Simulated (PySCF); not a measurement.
# AlI (Aluminum Monoiodide): the cost of one run

Programs: PySCF 2.14.0, with routines of our own; each step states its level. All values are computed. Atoms count from 0.

### Step 1. The starting structure

2 atoms, charge 0, multiplicity 1; geometry from: GFN2-xTB.

### Step 2. Optimising the geometry at PBE0-D3(BJ)/def2-SVP

The job: settings as JSON, then the geometry in Å.

```
{"job": {"xc": "PBE0", "basis": "def2-SVP", "d3": "d3bj", "grid": 1, "maxiter": 30, "shake": 0.01, "kind": "geom"}, "charge": 0, "multiplicity": 1}
Al     1.298000    -0.028570     0.001480
I     -1.280510    -0.000250    -0.013600
```

The run is started by

```console
OMP_NUM_THREADS=1 python heavy_run.py task.json out
```

The driver reads the jobs from task.json and runs them one after another.

**Question.** How long does this first job take on 1 thread of Arm Neoverse V2, shared host, and how much memory does it need?

About 3.2 s, with a peak of 0.25 GiB.
